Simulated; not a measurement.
CH4Si, SMILES C[SiH], the interaction energy of a dimer with the counterpoise correction

With the program through its Python package.

Notebook, run cell by cell (the value of a cell's last expression is shown):

**Cell 1**
```python
import dft as az
```

**Cell 2**
```python
BASIS = "def2-SVP"
XC = "hf"

FIRST = [
    ("C", (-0.1429, -0.3847, -0.4389)),
    ("Si", (0.7686, 0.3435, 1.0629)),
    ("H", (-1.1999, -0.5169, -0.2179)),
    ("H", (0.2675, -1.3506, -0.7158)),
    ("H", (-0.0578, 0.2776, -1.298)),
    ("H", (0.3644, 1.6311, 1.6077)),
]
SECOND = [
    ("C", (3.2812, 0.1126, -2.1133)),
    ("Si", (2.7588, -1.5357, -1.3215)),
    ("H", (3.2777, 0.9106, -1.3737)),
    ("H", (2.6064, 0.3931, -2.9157)),
    ("H", (4.2853, 0.0392, -2.5261)),
    ("H", (3.5234, -2.087, -0.2126)),
]

def energy(atoms, ghosts=()):
    molecule = az.Crystal.molecule()
    for symbol, xyz in atoms:
        molecule = molecule.atom(symbol, xyz)
    calc = molecule.calculation().basis(gaussian=BASIS).functional(XC)
    deck = calc.input()
    if ghosts:
        deck = deck.set(az.key.basis.gaussian.ghost_atoms, [{"symbol": s, "position_ang": list(xyz)} for s, xyz in ghosts])
    return az.Session.from_dict(deck).plan().execute().report["free_energy_ev"]
```

**Cell 3**
```python
# ghost atoms carry the functions of the partner
both = energy(FIRST + SECOND)
alone = energy(FIRST) + energy(SECOND)
ghosted = energy(FIRST, SECOND) + energy(SECOND, FIRST)
print(f"dimer {both:.6f} eV")
print(f"interaction, uncorrected   {23.060548 * (both - alone):8.3f} kcal/mol")
print(f"interaction, counterpoise  {23.060548 * (both - ghosted):8.3f} kcal/mol")
print(f"basis-set superposition    {23.060548 * (alone - ghosted):8.3f} kcal/mol")
```
Output:
```text
dimer -17900.825326 eV
interaction, uncorrected      4.748 kcal/mol
interaction, counterpoise     5.378 kcal/mol
basis-set superposition       0.629 kcal/mol
```

Uncorrected it is 4.748 kcal/mol, with the counterpoise correction 5.378 kcal/mol; the difference, 0.63 kcal/mol, is the superposition error. In this basis both values are repulsive.

Total energies depend on the basis set; only differences at equal settings carry meaning. The dimer is a generated trial pose of unrelaxed monomers, not a minimum, so the figure is no binding energy, and the basis set is small. Hartree-Fock leaves correlation out, so bond, atomisation and ionisation energies come out well too low. This level lacks the dispersion part of the attraction (electrostatics and induction are there), which can decide the sign where the interaction is weak. Wall time of the script: 3.9 s on 1 thread of Arm Neoverse V1, with other jobs on the host, peak memory 0.23 GiB.

(Lines on the test bed's own set-up are left out of the output.)
